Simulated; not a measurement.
# LaHg on several prototypes: ranking of structure types by relaxed energy, by script

Aim: a ranking of structure types by relaxed energy, for LaHg on several prototypes, run from a script.

All numbers are computed with an electronic-structure code through its Python package. Level of theory: DFT r2SCAN, plane waves, PAW.

### 1 Starting point

LaHg F-43m: Symmetry: F-43m, No. 216, cubic system. Conventional cell: a = 6.710 Å, b = 6.710 Å, c = 6.710 Å, α = 90.00°, β = 90.00°, γ = 90.00°. La (site symmetry -43m) is surrounded by 4 Hg at 2.91 Å. Hg (site symmetry -43m) has 4 La at 2.91 Å as nearest neighbours.

LaHg P6_3/mmc: It takes space group P6_3/mmc (No. 194, hexagonal). Conventional cell: a = 4.440 Å, b = 4.440 Å, c = 7.104 Å, α = 90.00°, β = 90.00°, γ = 120.00°. La (site symmetry -3m) is surrounded by 6 Hg at 3.12 Å and 2 La at 3.55 Å. Hg (site symmetry -6m2) has 6 La at 3.12 Å as nearest neighbours.

LaHg Fm-3m: The structure is cubic, space group Fm-3m (No. 225). The conventional cell has a = 6.280 Å, b = 6.280 Å, c = 6.280 Å, α = 90.00°, β = 90.00°, γ = 90.00°. La (site symmetry m-3m) has 6 Hg at 3.14 Å as nearest neighbours. Hg (site symmetry m-3m) is surrounded by 6 La at 3.14 Å.

The script holds or builds the structure itself.

### 2 The code

prototypes.py

```python
"""Relaxed energies of LaHg in several structure types."""

import warnings

import dft as az
import numpy as np
import spglib


def zincblende(a_site, b_site, a):
    return (
        az.Lattice.fcc(a)
        .space_group(216)
        .atom(a_site, (0, 0, 0))
        .atom(b_site, (0.25, 0.25, 0.25))
        .primitive()
    )


def nias(first, second, a):
    return (
        az.Lattice.from_parameters(a, a, 1.6 * a, alpha=90, beta=90, gamma=120)
        .space_group(194)
        .atom(first, (0, 0, 0))
        .atom(second, (1 / 3, 2 / 3, 0.25))
    )


def rocksalt(first, second, a):
    return (
        az.Lattice.fcc(a)
        .space_group(225)
        .atom(first, (0, 0, 0))
        .atom(second, (0.5, 0.5, 0.5))
        .primitive()
    )


def ground_state(name, crystal):
    calc = (
        crystal.calculation()
        .functional(az.Functional.R2SCAN)
        .basis(28 * az.Ry)
        .accuracy("medium")
        .mixing("anderson")
        .eigensolver("davidson")
        .scf(max_iterations=60, extra_bands=16, self_checks="high")
        .kpoints(spacing=0.26)
        .occupations("fermi_dirac", width=0.1)
        .stress()
        .band_table()
    )
    calc = calc.relax(force_tolerance=0.02, max_steps=40, cell=True)
    return calc.run()

def relaxed_twice(name, crystal):
    # the second pass draws mesh and plane waves anew for the relaxed cell
    first = ground_state(name, crystal)
    again = az.Crystal(lattice=az.Lattice.of(first.lattice.cell_ang))
    for site in first.report["lattice"]["sites"]:
        again = again.atom(site["symbol"], site["position_frac"])
    return ground_state(name, again)


def space_group(outcome):
    sites = outcome.report["lattice"]["sites"]
    kinds = sorted({site["symbol"] for site in sites})
    cell = (outcome.lattice.cell_ang, [site["position_frac"] for site in sites], [kinds.index(site["symbol"]) for site in sites])
    return spglib.get_spacegroup(cell, symprec=0.01)


def volume_per_atom(outcome):
    return abs(np.linalg.det(outcome.lattice.cell_ang)) / len(outcome.lattice.sites)


def main() -> None:
    # a is a first guess in angstrom
    warnings.simplefilter("ignore", az.DeckWarning)

    phases = {}
    phases["zincblende"] = zincblende("La", "Hg", 6.71)
    phases["NiAs"] = nias("La", "Hg", 4.44)
    phases["rocksalt"] = rocksalt("La", "Hg", 6.28)

    done = {}
    for name, crystal in phases.items():
        try:
            done[name] = relaxed_twice(name, crystal)
        except az.NonConvergedError as error:
            print(name, "did not converge:", str(error)[:120])

    energy = {name: o.report["energy_sigma0_ev"] / len(o.lattice.sites) for name, o in done.items()}
    lowest = min(energy.values())
    rows = [(name, len(o.lattice.sites), 1000 * (energy[name] - lowest), space_group(o), volume_per_atom(o)) for name, o in done.items()]
    rows.sort(key=lambda row: row[2])
    print("| phase | atoms | dE (meV/atom) | space group | V (A^3/atom) |")
    print("| --- | --- | --- | --- | --- |")
    for row in rows:
        print(f"| {row[0]} | {row[1]:d} | {row[2]:.1f} | {row[3]} | {row[4]:.3f} |")
    print("lowest in energy:", rows[0][0])


if __name__ == "__main__":
    main()
```

### 3 The input behind the calls

The engine receives this input (first run):

```yaml
crystal:
  lattice:
    bravais: fcc
    a: 6.71
  space_group: 216
  atoms:
    - { symbol: La, position: [0.0, 0.0, 0.0] }
    - { symbol: Hg, position: [0.25, 0.25, 0.25] }
  reduce_to_primitive: true
accuracy: medium
basis:
  ecutwfc: 380.959407443832
kpoints:
  mp_grid:
    kspacing: 0.26
hamiltonian:
  xc: r2scan
scf:
  max_iter: 60
  n_extra_bands: 16
  self_checks: high
  mixing:
    algorithm: anderson
  occupations:
    method: fermi_dirac
    width: 0.1
  eigensolver:
    kind: davidson
relax:
  f_tol: 0.02
  max_steps: 40
  cell: {}
output:
  stress: true
  eigenvalues: true
```

### 4 The run

Command:

```console
> python prototypes.py
```

Standard output:

```text
| phase | atoms | dE (meV/atom) | space group | V (A^3/atom) |
| --- | --- | --- | --- | --- |
| NiAs | 4 | 0.0 | P6_3/mmc (194) | 32.868 |
| rocksalt | 2 | 65.5 | Fm-3m (225) | 34.133 |
| zincblende | 2 | 581.8 | F-43m (216) | 43.741 |
lowest in energy: NiAs
```

It took 6.9 min on 1 thread of Arm Neoverse V2, shared host; peak memory 0.74 GiB.

Lines on the test bed's own set-up are left out of the output.

### 5 What each run gave

From the records of these 6 runs:

```
run          system  space group at the end  energy from run 3 (meV/atom)  final volume (Å³/atom)  pressure (GPa)  SCF cycles in all  CPU time (s)
  1  LaHg (2 atoms)                   F-43m                        583.03                   43.65            0.03                 52            60
  2  LaHg (2 atoms)                   F-43m                        583.22                   43.74           -0.01                 25            24
  3  LaHg (4 atoms)                P6_3/mmc                          0.00                   32.84            0.00                146           260
  4  LaHg (4 atoms)                P6_3/mmc                          1.44                   32.87            0.00                 25            33
  5  LaHg (2 atoms)                   Fm-3m                         66.93                   34.13            0.01                 53            26
  6  LaHg (2 atoms)                   Fm-3m                         66.93                   34.13            0.01                 16           8.2
```

Energies are extrapolated to zero smearing width, as in the script. 

### 6 Path of the relaxation of run 4

Relaxation path:

```
step  E - E(step 1) (eV/cell)  largest force component (eV/Å)  pressure (GPa)  volume (Å³)
   1                   0.0000                          0.0000            0.02       131.35
   2                  -0.0001                          0.0000            0.00       131.47
   3                  -0.0001                          0.0000            0.00       131.47
```

Step 1 is the start. Step 3 repeats the geometry before it on a plane-wave basis chosen anew for that cell, so its energy need not be comparable with the rows above. The cutoff lies under the recommended one, as the log warns, so the cell and pressures carry a basis error.

|  | before | after | change |
| --- | --- | --- | --- |
| a (Å) | 4.089 | 4.094 | +0.1 % |
| b (Å) | 4.089 | 4.094 | +0.1 % |
| c (Å) | 9.074 | 9.060 | -0.2 % |
| volume (Å³/atom) | 32.84 | 32.87 | +0.1 % |
| shortest distance (Å) | 3.274 | 3.273 | 0.0 % |
| space group (0.01 Å) | P6_3/mmc | P6_3/mmc | same |

Forces and stress were held to the start's 24 operations: a distortion of lower symmetry was not tested.

### 7 How the relaxation of run 6 went

The steps of the relaxation:

| step | energy from step 1 (eV/cell) | largest force component (eV/Å) | pressure (GPa) | volume (Å³) |
| --- | --- | --- | --- | --- |
| 1 | 0.0000 | 0.0000 | 0.01 | 68.27 |
| 2 | 0.0000 | 0.0000 | 0.01 | 68.27 |

Step 1 is the start. Step 2 repeats the geometry before it on a plane-wave basis chosen anew for that cell, so its energy need not be comparable with the rows above. The cutoff lies under the recommended one, as the log warns, so the cell and pressures carry a basis error.

Lengths and angles in the start's conventional setting:

|  | before | after | change |
| --- | --- | --- | --- |
| a (Å) | 6.488 | 6.488 | 0.0 % |
| b (Å) | 6.488 | 6.488 | 0.0 % |
| c (Å) | 6.488 | 6.488 | 0.0 % |
| volume (Å³/atom) | 34.13 | 34.13 | 0.0 % |
| shortest distance (Å) | 3.244 | 3.244 | 0.0 % |
| space group (0.01 Å) | Fm-3m | Fm-3m | same |

Forces and stress were held to the start's 48 operations: a distortion of lower symmetry was not tested.

### 8 What came out

```
                                 quantity                    value
                            runs compared                        6
LaHg (run 1): relaxed volume, space group     43.65 Å³/atom, F-43m
LaHg (run 2): relaxed volume, space group     43.74 Å³/atom, F-43m
LaHg (run 3): relaxed volume, space group  32.84 Å³/atom, P6_3/mmc
LaHg (run 4): relaxed volume, space group  32.87 Å³/atom, P6_3/mmc
LaHg (run 5): relaxed volume, space group     34.13 Å³/atom, Fm-3m
LaHg (run 6): relaxed volume, space group     34.13 Å³/atom, Fm-3m
```

What this shows: Runs 1, 2, 3, 4, 5, 6: each has a cutoff under the recommended one, so what rests on them isn't a property of the system. By space group at the end of each run: P6_3/mmc (+0 meV an atom, 32.8 Å³), Fm-3m (+67 meV an atom, 34.1 Å³) and F-43m (+583 meV an atom, 43.7 Å³). Notes:
- The cutoff lies under the one recommended for these potentials.
- For the metals among these cells the mesh is coarse, so their volumes and pressures are rough.
- Spin-orbit coupling, which matters for elements this heavy, is left out.
- The cells are built on prototypes, so they need not be phases found in nature. Rows bear the name of their start, and a relaxation keeps or raises the symmetry. Differences under about 40 meV an atom lie within the error of mesh and functional.
